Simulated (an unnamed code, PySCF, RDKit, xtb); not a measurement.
# NaSiCO: from the formula to a structure, part 2 of 2

Task: start from the formula NaSiCO (odd number of electrons), draw up candidate structures, narrow them down in stages, and characterise the one that lies lowest at 600 K.

xtb, the unnamed code and PySCF; isolated molecules. The steps go on from the part before.

## Step 12: The ranking

Energies in kcal/mol from c494a; G adds the thermal terms to the CCSD(T)/def2-SVP + MP2/def2-TZVPP - MP2/def2-SVP energy.

```csv
label,SMILES,spin,PBE0-D3(BJ)/def2-SVP,HF/def2-SVP,MP2/def2-SVP,CCSD(T)/def2-SVP + MP2/def2-TZVPP - MP2/def2-SVP,G,share at equilibrium,T1
c494a,[O][C][Si][Na] ‡,doublet,0.0,0.0,0.0,0.0,0.0,100.0 %,0.020
c634,[C]1[O][Na][Si]1 ‡,doublet,43.8,31.6,52.3,43.0,40.9,< 0.1 %,0.051
```

‡ marks the bonded skeleton alone, with all bonds drawn single: no Lewis structure was assigned that passes a check against the bond lengths.

Lowest found: c494a, `[O][C][Si][Na]` ‡, a doublet of point group Cs. Bond lengths: C1–O3 1.174 Å, C1–Si4 1.794 Å, Na2–Si4 2.788 Å. Angles: O3–C1–Si4 174.1°, C1–Si4–Na2 75.2°.

```xyz
4

C    -0.2081   -1.6759   -1.3465
Na   -1.6141   -0.6328   -3.6633
O    -0.8399   -2.2313   -0.5272
Si    0.9059   -0.8612   -2.4922
```

‡ marks the bonded skeleton alone, with all bonds drawn single: no Lewis structure was assigned that passes a check against the bond lengths.

## Step 13: Density, orbitals and dipole (PBE0/def2-TZVPD)

Contents of input.yaml:

```yaml
basis:
  gaussian:
    orbitals: def2-TZVPD
crystal:
  periodic: [false, false, false]
  atoms:
    - symbol: C
      position_ang: [-0.208091, -1.675934, -1.346482]
    - symbol: Na
      position_ang: [-1.614142, -0.632818, -3.663321]
    - symbol: O
      position_ang: [-0.839857, -2.231312, -0.527211]
    - symbol: Si
      position_ang: [0.905925, -0.861191, -2.492235]
magnetization:
  spin_polarized: true
  initial_magnetization: 1
hamiltonian:
  xc: pbe0
output:
  forces: true
  orbitals: {seedname: orbitals}
```

The run is started by

```bash
$ dft run input.yaml --threads 1 --pin off --max-ram 2610MiB --events-out events.jsonl --progress --plain --runs-dir runs
```

What it wrote, cut to the lines that bear on the results:

```text
Warning: RAYON_NUM_THREADS=1 ignored (pool sized by the plan → 1); use --threads N
Functional definition: PBE0
  name "PBE0"
[...]
984 factors; their error is unknown
[...]
mean field -15368.45140754 eV, -564.7801721166 hartree, gradient 2.5e-5 eV, S^2 0.757680; 4 other end points of the search recorded, 0 dependent functions left out
[...]
reference -15368.45145845 eV, -564.7801739875 hartree; 20, 19 occupied and 135, 136 virtual orbitals, 984 factors
Total energy: -15368.45145845 eV, -564.7801739875 hartree
Atom 0 at    -0.208091    -1.675934    -1.346482 Å, force     0.005236    -0.025253     0.047332 eV/Å
Atom 1 at    -1.614142    -0.632818    -3.663321 Å, force     0.038216    -0.014111     0.037104 eV/Å
Atom 2 at    -0.839857    -2.231312    -0.527211 Å, force     0.155306     0.155815    -0.236374 eV/Å
Atom 3 at     0.905925    -0.861191    -2.492235 Å, force    -0.198758    -0.116451     0.151938 eV/Å
Dipole moment:    -1.129525     0.352414    -0.979137 e Å
```

It took 26 s on 1 thread of Arm Neoverse N1, shared host.

## Step 14: Frequencies after a tight-binding relaxation (GFN2-xTB)

Contents of start.xyz:

```xyz
4
c494a
C     -0.208091    -1.675934    -1.346482
Na    -1.614142    -0.632818    -3.663321
O     -0.839857    -2.231312    -0.527211
Si     0.905925    -0.861191    -2.492235
```

The run is started by

```bash
$ xtb start.xyz --gfn 2 --ohess tight --uhf 1
```

What it wrote, cut to the lines that bear on the results:

```text
* xtb version 6.7.1
[...]
          :  # basis functions                  22          :
[...]
          :  # electrons                        15          :
[...]
          :  Hamiltonian                  GFN2-xTB          :
[...]
          :  net charge                          0          :
          :  unpaired electrons                  1          :
[...]
   *** convergence criteria satisfied after 19 iterations ***
[...]
   *** GEOMETRY OPTIMIZATION CONVERGED AFTER 12 ITERATIONS ***
[...]
   *** convergence criteria satisfied after 3 iterations ***
[...]
         ::                     SUMMARY                     ::
         :::::::::::::::::::::::::::::::::::::::::::::::::::::
         :: total energy              -8.037716676036 Eh    ::
         :: gradient norm              0.000212561496 Eh/a0 ::
         :: HOMO-LUMO gap              0.990263851654 eV    ::
         ::.................................................::
         :: SCC energy                -8.109928790321 Eh    ::
         :: -> isotropic ES            0.043163729392 Eh    ::
         :: -> anisotropic ES         -0.000138633501 Eh    ::
         :: -> anisotropic XC          0.002680969767 Eh    ::
         :: -> dispersion             -0.001913098681 Eh    ::
         :: repulsion energy           0.072212114285 Eh    ::
         :: add. restraining           0.000000000000 Eh    ::
         :: total charge               0.000000000000 e     ::
         :::::::::::::::::::::::::::::::::::::::::::::::::::::
[...]
         8        1.0007           -0.2466537              -6.7118 (HOMO)
         9                         -0.2102624              -5.7215 (LUMO)
[...]
     #   Z          covCN         q      C6AA      α(0)
     1   6          2.342    -0.037    30.151     8.929
     2  11          1.417     0.312    73.347    27.718
     3   8          0.856    -0.381    21.314     6.190
     4  14          1.702     0.107   199.203    30.003
[...]
molecular dipole:
                 x           y           z       tot (Debye)
 q only:       -0.141       1.155      -2.141
   full:       -0.822       0.945      -1.962       5.917
molecular quadrupole (traceless):
[...]
          | TOTAL ENERGY               -8.037716675999 Eh   |
          | TOTAL ENTHALPY             -8.023866133156 Eh   |
          | TOTAL FREE ENERGY          -8.059593204526 Eh   |
          | GRADIENT NORM               0.000215731208 Eh/α |
[...]
```

## Step 15: Electronic excitations (TD-B3LYP/def2-SVPD)

Changes to start.xyz since step 14:

```diff
@@ -1,3 +1,3 @@
 4
-c494a
+CNaOSi
 C     -0.208091    -1.675934    -1.346482
```

Contents of run.py:

```python
from pyscf import gto, dft, tdscf

molecule = gto.M(
    atom='start.xyz',
    verbose=3,
    max_memory=1860,
    spin=1,
    basis='def2-svpd',
)

myscf = dft.UKS(molecule)
myscf.xc = 'b3lyp'
myscf = myscf.density_fit(auxbasis='def2-universal-jkfit')
myscf.max_cycle = 100
myscf.grids.level = 2
myscf.kernel()
if not myscf.converged:
    myscf = myscf.newton().run(myscf.mo_coeff, myscf.mo_occ)

e_tot = myscf.e_tot
print('E = %.10f Eh' % e_tot)

td = myscf.TDA()
td.nstates = 5
td.kernel()
td.analyze()
roots = td.e * 27.211386
osc = td.oscillator_strength()
print('state   eV      nm      f')
for i, (w, f) in enumerate(zip(roots, osc), 1):
    print('%3d %9.4f %8.1f %9.5f' % (i, w, 1239.842 / w, f))
```

The run is started by

```bash
$ OMP_NUM_THREADS=1 python run.py
```

What it wrote:

```text
WARN: HOMO -0.196140385316685 >= LUMO -0.196140385316685

converged SCF energy = -564.878003641967  <S^2> = 0.75555745  2S+1 = 2.0055497
E = -564.8780036420 Eh
Excitation energies (eV)
[0.68321446 1.76466553 2.1100205  2.60702196 2.81971963]

** Excitation energies and oscillator strengths **
state   eV      nm      f
  1    0.6832   1814.7   0.00035
  2    1.7647    702.6   0.00473
  3    2.1100    587.6   0.00497
  4    2.6070    475.6   0.29707
  5    2.8197    439.7   0.00084
```

The roots found:

```
excited state  energy (eV)  strength
            1        0.683    0.0003
            2        1.765    0.0047
            3        2.110    0.0050
            4        2.607    0.2971
            5        2.820    0.0008
```

## Step 16: The cation at the same geometry (PBE0/def2-TZVPD)

Contents of input.yaml:

```yaml
crystal:
  periodic: [false, false, false]
  atoms:
    - symbol: C
      position_ang: [-0.208091, -1.675934, -1.346482]
    - symbol: Na
      position_ang: [-1.614142, -0.632818, -3.663321]
    - symbol: O
      position_ang: [-0.839857, -2.231312, -0.527211]
    - symbol: Si
      position_ang: [0.905925, -0.861191, -2.492235]
basis:
  gaussian:
    orbitals: def2-TZVPD
total_charge: 1
hamiltonian:
  xc: {name: PBE0}
```

The run is started by

```bash
$ dft run input.yaml --threads 1 --pin off --max-ram 2610MiB --events-out events.jsonl --progress --plain --runs-dir runs
```

What it wrote:

```text
Warning: RAYON_NUM_THREADS=1 ignored (pool sized by the plan → 1); use --threads N
[... 2 set-up lines as earlier in the session ...]
  parameter a = 0.25
  parameter kappa = 0.804
  parameter beta = 0.06672455060314922
  exchange = (1 - a)*pbe_x(kappa = kappa, mu = beta*pi^2/3) + a*exact_x
  correlation = pbe_c(beta = beta)
984 factors; their error is unknown
mean field evaluation 1: about -15338.5041 eV, gradient 9.6e1 eV
mean field evaluation 2: about -15022.8040 eV, gradient 2.3e2 eV
mean field evaluation 4: about -15355.2363 eV, gradient 5.8e1 eV
mean field evaluation 8: about -15361.3333 eV, gradient 2.1e-1 eV
mean field evaluation 16: about -15361.3765 eV, gradient 3.5e-5 eV
mean field -15361.37654511 eV, -564.5201757176 hartree, gradient 3.5e-5 eV, S^2 0.000000; 2 other end points of the search recorded, 0 dependent functions left out
reference -15361.37658018 eV, -564.5201770066 hartree; 19, 19 occupied and 136, 136 virtual orbitals, 984 factors
Total energy: -15361.37658018 eV, -564.5201770066 hartree
```

It took 9.9 s on 1 thread of Arm Neoverse N1, shared host.

Difference from the parent: 7.07 eV. Only this spin of the product was run; a higher spin can lie lower.

## Step 17: The anion at the same geometry (PBE0/def2-TZVPD)

Contents of input.yaml:

```yaml
crystal:
  periodic: [false, false, false]
  atoms:
    - {symbol: C, position_ang: [-0.208091, -1.675934, -1.346482]}
    - {symbol: Na, position_ang: [-1.614142, -0.632818, -3.663321]}
    - {symbol: O, position_ang: [-0.839857, -2.231312, -0.527211]}
    - {symbol: Si, position_ang: [0.905925, -0.861191, -2.492235]}
basis:
  gaussian: {orbitals: def2-TZVPD}
total_charge: -1
hamiltonian: {xc: pbe0}
scf: {lower_state_search: off}
magnetization: {spin_polarized: false}
```

The run is started by

```bash
$ dft run input.yaml --threads 1 --pin off --max-ram 2610MiB --events-out events.jsonl --progress --plain --runs-dir runs
```

What it wrote, cut to the lines that bear on the results:

```text
Warning: RAYON_NUM_THREADS=1 ignored (pool sized by the plan → 1); use --threads N
[... 2 set-up lines as earlier in the session ...]
[...]
984 factors; their error is unknown
[...]
mean field -15369.32538227 eV, -564.8122900956 hartree, gradient 3.3e-6 eV, S^2 0.000000; 0 other end points of the search recorded, 0 dependent functions left out
reference -15369.32543352 eV, -564.8122919790 hartree; 20, 20 occupied and 135, 135 virtual orbitals, 984 factors
Total energy: -15369.32543352 eV, -564.8122919790 hartree
Checks for a lower state left out: stability, starts, cluster_reference, orbital_swaps, neighbouring_geometries, increment
```

It took 6 s on 1 thread of Arm Neoverse N1, shared host.

Parent less the species with the added electron: 0.87 eV.

## Step 18: The quartet at the same geometry (PBE0/def2-TZVPD)

Contents of input.yaml:

```yaml
crystal:
  periodic: [false, false, false]
  atoms:
    - symbol: C
      position_ang: [-0.208091, -1.675934, -1.346482]
    - symbol: Na
      position_ang: [-1.614142, -0.632818, -3.663321]
    - symbol: O
      position_ang: [-0.839857, -2.231312, -0.527211]
    - symbol: Si
      position_ang: [0.905925, -0.861191, -2.492235]
basis:
  gaussian:
    orbitals: def2-TZVPD
magnetization:
  spin_polarized: true
  initial_magnetization: 3
hamiltonian:
  xc: {name: PBE0}
```

The run is started by

```bash
$ dft run input.yaml --threads 1 --pin off --max-ram 2610MiB --events-out events.jsonl --progress --plain --runs-dir runs
```

What it wrote, cut to the lines that bear on the results:

```text
Warning: RAYON_NUM_THREADS=1 ignored (pool sized by the plan → 1); use --threads N
[... 7 set-up lines as earlier in the session ...]
984 factors; their error is unknown
mean field evaluation 1: about -15359.4595 eV, gradient 3.5e1 eV
mean field evaluation 2: about -15315.3171 eV, gradient 9.4e1 eV
mean field evaluation 4: about -15365.4801 eV, gradient 1.5e1 eV
mean field evaluation 8: about -15366.4556 eV, gradient 8.6e-2 eV
mean field evaluation 16: about -15366.5002 eV, gradient 2.2e-3 eV
mean field evaluation 32: about -15366.0967 eV, gradient 3.9e0 eV
mean field -15366.50016989 eV, -564.7084654555 hartree, gradient 3.3e-5 eV, S^2 3.762813; 5 other end points of the search recorded, 0 dependent functions left out
reference -15366.50021610 eV, -564.7084671538 hartree; 21, 18 occupied and 134, 137 virtual orbitals, 984 factors
Total energy: -15366.50021610 eV, -564.7084671538 hartree
```

Wall time 29 s (1 thread of Arm Neoverse N1, shared host).

It lies 1.95 eV above the doublet.

## Step 19: Stability of the SCF solution (PBE0/def2-SVP)

Contents of input.xyz:

```xyz
4

C     -0.208091    -1.675934    -1.346482
Na    -1.614142    -0.632818    -3.663321
O     -0.839857    -2.231312    -0.527211
Si     0.905925    -0.861191    -2.492235
```

Contents of calc.py:

```python
from pyscf import gto, dft

mol = gto.M(
    atom='input.xyz',
    spin=1,
    max_memory=1860,
    basis='def2-svp',
    verbose=3,
    charge=0,
)

calc0 = dft.UKS(mol)
calc0.xc = 'pbe0'
calc0 = calc0.density_fit(auxbasis='def2-universal-jkfit')
calc0.grids.level = 3
calc0.max_cycle = 100
calc0.kernel()
if not calc0.converged:
    calc0 = calc0.newton().run(calc0.mo_coeff, calc0.mo_occ)

energy = calc0.e_tot
print(f'total energy: {energy:.8f} hartree')
mo_i, mo_e, stable_i, stable_e = calc0.stability(internal=True, external=True, return_status=True)
print('stable: internal', stable_i, 'external', stable_e)
```

The run is started by

```bash
$ OMP_NUM_THREADS=1 python calc.py
```

What it wrote:

```text
WARN: HOMO -0.195795622430996 >= LUMO -0.195795622430997

converged SCF energy = -564.48593638334  <S^2> = 0.75681369  2S+1 = 2.0068021
total energy: -564.48593638 hartree
<class 'pyscf.df.df_jk.DFUKS'> wavefunction is stable in the internal stability analysis
<class 'pyscf.df.df_jk.DFUKS'> wavefunction is stable in the real -> complex stability analysis
<class 'pyscf.df.df_jk.DFUKS'> wavefunction has an UHF/UKS -> GHF/GKS instability
stable: internal True external False
```

The stability test raises a flag; for an open shell a flag towards a general spinor solution can be the free rotation of the spin.

## Step 20: Results

This closing draws on all 2 parts.

| quantity | value |
| --- | --- |
| lowest structure found | [O][C][Si][Na] ‡, doublet, Cs |
| next finalist | [C]1[O][Na][Si]1 ‡, doublet, 40.9 kcal/mol higher in G |
| share at equilibrium, among the finalists | 100.0 % |
| funnel | 32 starts, 10 minima at GFN2-xTB, 8 screening runs, 3 relaxed, 2 ranked |
| harmonic wavenumbers, lowest and highest (PBE0-D3(BJ)/def2-SVP) | 57 and 1932 cm⁻¹ |
| rotational constants, same geometry | 0.207, 0.1214, 0.07651 cm⁻¹ |
| dipole moment (PBE0/def2-TZVPD) | 7.38 D |
| HOMO energy (highest over α and β) (PBE0/def2-TZVPD) | -4.76 eV |
| LUMO energy (lowest over α and β) (PBE0/def2-TZVPD) | -2.23 eV |
| lowest excitation (TD-B3LYP/def2-SVPD) | 0.68 eV (f = 0.000) |
| strongest of the states computed, same level | 2.61 eV (f = 0.297) |
| vertical ionisation energy (to the singlet cation) | 7.07 eV |
| vertical electron affinity | 0.87 eV |
| vertical quartet less doublet | +1.95 eV |

**Reading.** The lowest structure found is `[O][C][Si][Na]` ‡. PBE0-D3(BJ)/def2-SVP, HF/def2-SVP and MP2/def2-SVP already put its bonding pattern lowest among the structures in one piece. A large T1 diagnostic among the finalists warns that one reference determinant may not suffice. It concerns: the finalist [C]1[O][Na][Si]1 ‡ (doublet). One minimum inside the window was never screened. The stability test raises a flag; for an open shell a flag towards a general spinor solution can be the free rotation of the spin. Lowest found is not proven lowest: the search is finite, and each finalist counts with one conformer.

‡ marks the bonded skeleton alone, with all bonds drawn single: no Lewis structure was assigned that passes a check against the bond lengths.
